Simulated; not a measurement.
# K6Pt: the cost of one run

Method: DFT PBE, scalar-relativistic, plane waves, PAW.

3 further runs of the same task are left out: 2 that didn't finish, 1 set aside as unsound or not needed. Runs told in other sessions of the task aren't counted.

### 1 The structure to begin with

Symmetry: Im-3m, No. 229, cubic system. The conventional cell has a = 8.540 Å, b = 8.540 Å, c = 8.540 Å, α = 90.00°, β = 90.00°, γ = 90.00°. K (site symmetry 4mm) has 1 Pt at 2.49 Å in its first shell of neighbours. Around Pt (site symmetry m-3m) lie 6 K at 2.49 Å.

As a file:

```
CELL_PARAMETERS angstrom
-4.27016 4.27016 4.27016
4.27016 -4.27016 4.27016
4.27016 4.27016 -4.27016
ATOMIC_POSITIONS crystal
K 0.00000 0.29155 0.29155
K 0.00000 0.70845 0.70845
K 0.29155 0.00000 0.29155
K 0.70845 0.00000 0.70845
K 0.29155 0.29155 0.00000
K 0.70845 0.70845 0.00000
Pt 0.00000 0.00000 0.00000
```

The cell is invented: species swapped into a database cell of RuF6 (Im-3m, No. 229), with Pt on the Ru sites and K on the F sites. The dimensions are guesses.

### 2 Probe: one point on a coarse mesh

Input file input.yaml:

```yaml
crystal:
  lattice:
    - [-4.27015968, 4.27015968, 4.27015968]
    - [4.27015968, -4.27015968, 4.27015968]
    - [4.27015968, 4.27015968, -4.27015968]
  atoms:
    - { symbol: K, position: [0.0, 0.29154766, 0.29154766] }
    - { symbol: K, position: [0.0, 0.70845234, 0.70845234] }
    - { symbol: K, position: [0.29154766, 0.0, 0.29154766] }
    - { symbol: K, position: [0.70845234, 0.0, 0.70845234] }
    - { symbol: K, position: [0.29154766, 0.29154766, 0.0] }
    - { symbol: K, position: [0.70845234, 0.70845234, 0.0] }
    - { symbol: Pt, position: [0.0, 0.0, 0.0] }
basis:
  ecutwfc: 420
kpoints:
  mp_grid: { grid: [4, 4, 4] }
hamiltonian:
  xc: pbe
scf:
  occupations: { method: gaussian, width: 0.1 }
  lower_state_search: "off"
output:
  forces: true
  stress: true
  eigenvalues: true
```

The run is started by

```console
> dft run input.yaml --threads 1 --pin off --max-ram 2560MiB --backend cpu --events-out ev --progress --plain --runs-dir out
```

What time and memory should one allow on 1 thread of Intel Xeon Platinum 8488C (Sapphire Rapids), shared host?

About 3.3 s, with a peak of 0.56 GiB.
